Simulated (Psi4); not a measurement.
# A workflow on CH6FNSi (SMILES NC(F)[SiH3]), part 2 of 2

Psi4 1.11. The steps go on from the part before.

## 5. The doublet anion: the energy at UCAM-B3LYP/def2-SVPD (density fitting) (run 4)

File run.py:

```python
import psi4

psi4.set_memory('1600 MB')
psi4.set_num_threads(1)
psi4.set_output_file('output.dat', False)

molecule = psi4.geometry("""
-1 2
N     -1.33192244     2.10048350    -1.33503859
C      0.84579984     0.91195159    -0.39840151
F      2.48930788     0.06725913    -2.37963573
Si     0.07721799    -1.97266809     1.63159143
H     -2.52936818     0.95943663    -2.29991386
H     -1.02255915     3.73463361    -2.28466944
H      1.98049912     2.29905592     0.65110892
H     -1.78933064    -3.54172092     0.23132704
H     -1.04093107    -1.11562249     4.06024854
H      2.41320483    -3.44524474     2.11591878
units au
symmetry c1
""")

psi4.set_options({
    'basis': 'def2-SVPD',
    'reference': 'uks',
})

e_tot, wfn = psi4.energy("cam-b3lyp", molecule=molecule, return_wfn=True)
print(f'total energy {e_tot:.8f} hartree = {e_tot * 27.211386:.5f} eV')
```

Launch:

```
$ python run.py
```

output.dat:

```text
[...]
  Running in c1 symmetry.
[...]
  Nuclear repulsion =  173.616345415181712
[...]
  Multiplicity = 2
[...]
  Nalpha       = 22
  Nbeta        = 21
[...]
    Number of basis functions: 135
[...]
   @DF-UKS iter   1:  -485.07109503012214   -1.50594e-01   5.71122e-03 ADIIS/DIIS
[...]
   @DF-UKS iter  16:  -485.43889732748693   -1.57322e-07   5.90750e-07 DIIS
[...]
   @S^2 Observed:                7.506049510E-01
[...]
    Orbital Energies [Eh]
    ---------------------
    Alpha Occupied:
       1A    -66.025055     2A    -24.588117     3A    -14.249036
       4A    -10.188942     5A     -5.193441     6A     -3.555516
       7A     -3.555489     8A     -3.554865     9A     -1.082216
      10A     -0.820043    11A     -0.580658    12A     -0.473399
      13A     -0.430874    14A     -0.418418    15A     -0.378250
      16A     -0.342447    17A     -0.283116    18A     -0.254303
      19A     -0.250564    20A     -0.211948    21A     -0.185870
      22A      0.086950
    Alpha Virtual:
      23A      0.181871    24A      0.202905    25A      0.213911
[...]
  @DF-UKS Final Energy:  -485.43889732748693
   => Energetics <=
    Nuclear Repulsion Energy =            173.6163454151817120
    One-Electron Energy =               -1021.5047646563543822
    Two-Electron Energy =                 396.6171718084415829
    DFT Exchange-Correlation Energy =     -34.1676498947558827
    Empirical Dispersion Energy =           0.0000000000000000
    VV10 Nonlocal Energy =                  0.0000000000000000
    Total Energy =                       -485.4388973274869272
[...]
 Multipole Moments:
 ------------------------------------------------------------------------------------
     Multipole            Electronic (a.u.)      Nuclear  (a.u.)        Total (a.u.)
 ------------------------------------------------------------------------------------
 L = 1.  Multiply by 2.5417464519 to convert [e a0] to [Debye]
 Dipole X            :          3.3921849           -3.4520712           -0.0598862
 Dipole Y            :          0.5021146           -0.1481240            0.3539906
 Dipole Z            :         -3.8461506            3.0827600           -0.7633906
 Magnitude           :                                                    0.8436000
[...]
```

Standard output:

```text
total energy -485.43889733 hartree = -13209.46521 eV
```

Run time: 22 s. Hardware: 1 thread of Intel Xeon 6975P-C (Granite Rapids), shared host; peak memory 1.2 GiB.

## 6. The doublet anion: a structure relaxation at UCAM-B3LYP/def2-SVPD (density fitting) (run 5)

File calc.py:

```python
import psi4

psi4.set_memory(1600000000)
psi4.set_num_threads(1)
psi4.set_output_file('output.dat', False)

molecule = psi4.geometry("""
-1 2
N
C 1 1.403305
F 2 1.433661 1 112.3099
Si 2 1.910368 1 112.45133 3 -120.67556
H 1 1.013322 2 115.1145 3 66.34967
H 1 1.013475 5 111.07589 2 133.12184
H 2 1.098992 1 109.1368 5 -178.54718
H 4 1.487983 2 107.88923 7 170.95191
H 4 1.485769 8 109.67762 2 118.72891
H 4 1.483574 9 110.04311 8 -121.4431
symmetry c1
""")

psi4.set_options(dict(basis='def2-SVPD', reference='uks', geom_maxiter=50))

result, w = psi4.optimize("CAM-B3LYP", return_wfn=True)
print('E =', round(result, 9))
molecule.save_xyz_file('final.xyz', False)
```

Launch:

```
$ python calc.py
```

output.dat:

```text
[...]
  Running in c1 symmetry.
[...]
  Nuclear repulsion =  173.616349973627564
[...]
  Multiplicity = 2
[...]
  Nalpha       = 22
  Nbeta        = 21
[...]
    Number of basis functions: 135
[...]
   @DF-UKS iter   1:  -485.07109535812498   -1.50595e-01   5.71122e-03 ADIIS/DIIS
[...]
   @DF-UKS iter   9:  -485.45959381280028   -8.18545e-12   6.40236e-09 DIIS
[...]
   @S^2 Observed:                7.550516328E-01
[...]
  @DF-UKS Final Energy:  -485.45959381280028
   => Energetics <=
    Nuclear Repulsion Energy =            168.0618992277975110
    One-Electron Energy =               -1011.9899454187745960
    Two-Electron Energy =                 392.6410999702965228
    DFT Exchange-Correlation Energy =     -34.1726475921197306
    Empirical Dispersion Energy =           0.0000000000000000
    VV10 Nonlocal Energy =                  0.0000000000000000
    Total Energy =                       -485.4595938128002786
[...]
 Multipole Moments:
 ------------------------------------------------------------------------------------
     Multipole            Electronic (a.u.)      Nuclear  (a.u.)        Total (a.u.)
 ------------------------------------------------------------------------------------
 L = 1.  Multiply by 2.5417464519 to convert [e a0] to [Debye]
 Dipole X            :          2.8538927           -1.4131156            1.4407771
 Dipole Y            :         -5.9139668            4.8441190           -1.0698478
 Dipole Z            :         -0.5921889           -0.5365156           -1.1287045
 Magnitude           :                                                    2.1199969
[...]
  -Total Gradient:
     Atom            X                  Y                   Z
    ------   -----------------  -----------------  -----------------
       1       -0.000060951811     0.000043633500     0.000133711466
       2        0.000032614541    -0.000091843094    -0.000080432940
       3        0.000002964734     0.000002980112    -0.000023952545
       4        0.000097076251     0.000005025988    -0.000025218263
       5       -0.000019709554    -0.000003228105    -0.000041155651
       6        0.000047634550    -0.000018343876    -0.000056057808
       7       -0.000025408573    -0.000005128649    -0.000006838411
       8        0.000007099452     0.000003237628    -0.000005984461
       9       -0.000046913256     0.000014368390     0.000030833901
      10       -0.000011622396    -0.000004438585    -0.000002635540
[...]
```

The script printed:

```text
Optimizer: Optimization complete!
E = -485.459593813
```

Wall time 7.5 min (1 thread of Intel Xeon 6975P-C (Granite Rapids), shared host); peak memory 1.3 GiB.

The path in brief:

| step | energy from the first frame kept (eV) | largest force (eV/Å) |
| --- | --- | --- |
| 0 | 0.0000 | 0.4134 |
| 1 | -0.0246 | 0.2031 |
| 2 | -0.0351 | 0.0985 |
| 3 | -0.0379 | 0.0609 |
| 4 | -0.0412 | 0.1072 |
| 5 | -0.0430 | 0.1114 |
| 6 | -0.0468 | 0.1305 |
| 7 | -0.0667 | 0.6384 |
| 8 | -0.0721 | 1.2505 |
| 9 | -0.0884 | 1.2979 |
| 10 | -0.2918 | 0.7016 |
| 11 | -0.3634 | 2.1210 |
| 12 | -0.4769 | 0.7807 |
| 13 | -0.5176 | 0.4415 |
| 14 | -0.5385 | 0.3636 |
| 15 | -0.5472 | 0.3207 |
| 16 | -0.5535 | 0.2574 |
| 17 | -0.5565 | 0.2682 |
| 18 | -0.5595 | 0.2463 |
| 19 | -0.5621 | 0.1189 |
| 20 | -0.5630 | 0.0387 |
| 21 | -0.5632 | 0.0133 |
| 22 | -0.5632 | 0.0079 |

After the run. Bond lengths: N1–C2 1.410 Å, C2–F3 1.459 Å, C2–Si4 2.044 Å, N1–H5 1.019 Å, N1–H6 1.016 Å, C2–H7 1.103 Å, Si4–H8 1.601 Å, Si4–H9 1.522 Å, Si4–H10 1.519 Å. Some angles: N1–C2–F3 109.6°, N1–C2–Si4 112.5°, F3–C2–Si4 109.0°, N1–C2–H7 110.3°, F3–C2–H7 102.5°, Si4–C2–H7 112.4°, C2–N1–H5 111.3°, C2–N1–H6 114.4°, C2–Si4–H8 165.0°, C2–Si4–H9 93.9°.

## 7. Summary of results

The summary covers parts 1 to 2.

```
                                                               quantity          value
                    run 1, CAM-B3LYP/def2-SVPD: total energy at the end  -485.50379 Eh
                              run 1, CAM-B3LYP/def2-SVPD: dipole moment         1.42 D
                                run 1, CAM-B3LYP/def2-SVPD: HOMO energy       -9.45 eV
                                run 1, CAM-B3LYP/def2-SVPD: LUMO energy        1.13 eV
                              run 1, CAM-B3LYP/def2-SVPD: HOMO–LUMO gap       10.59 eV
                                    doublet cation, run 2: total energy  -485.11827 Eh
              doublet cation, run 2: HOMO energy (highest over α and β)      -16.08 eV
               doublet cation, run 2: LUMO energy (lowest over α and β)      -11.54 eV
                                            doublet cation, run 2: ⟨S²⟩          0.758
                         doublet cation, run 3: total energy at the end  -485.17536 Eh
              doublet cation, run 3: HOMO energy (highest over α and β)      -14.54 eV
               doublet cation, run 3: LUMO energy (lowest over α and β)       -8.66 eV
                                            doublet cation, run 3: ⟨S²⟩          0.755
                                     doublet anion, run 4: total energy  -485.43890 Eh
               doublet anion, run 4: HOMO energy (highest over α and β)        2.37 eV
                doublet anion, run 4: LUMO energy (lowest over α and β)        4.72 eV
                                             doublet anion, run 4: ⟨S²⟩          0.751
                          doublet anion, run 5: total energy at the end  -485.45959 Eh
               doublet anion, run 5: HOMO energy (highest over α and β)        0.22 eV
                doublet anion, run 5: LUMO energy (lowest over α and β)        4.84 eV
                                             doublet anion, run 5: ⟨S²⟩          0.755
 adiabatic electron affinity (to the doublet anion, no zero-point term)      -1.203 eV
adiabatic ionisation energy (to the doublet cation, no zero-point term)       8.937 eV
```

In words: The adiabatic electron affinity (to the doublet anion, no zero-point term) is −1.20 eV (−28 kcal/mol). A negative value puts this state of the anion above the relaxed parent: the electron is not bound at this level, and such a value depends on the basis. The adiabatic ionisation energy (to the doublet cation, no zero-point term) is 8.94 eV (206 kcal/mol). The optimisation (run 1, CAM-B3LYP/def2-SVPD) took 6 steps and changed the energy by -0.006 eV. The optimisation (doublet cation, run 3) took 12 steps and changed the energy by -1.554 eV. The HOMO (doublet anion, run 4) lies at positive energy, 2.37 eV; only total energies tell whether the electron is bound.
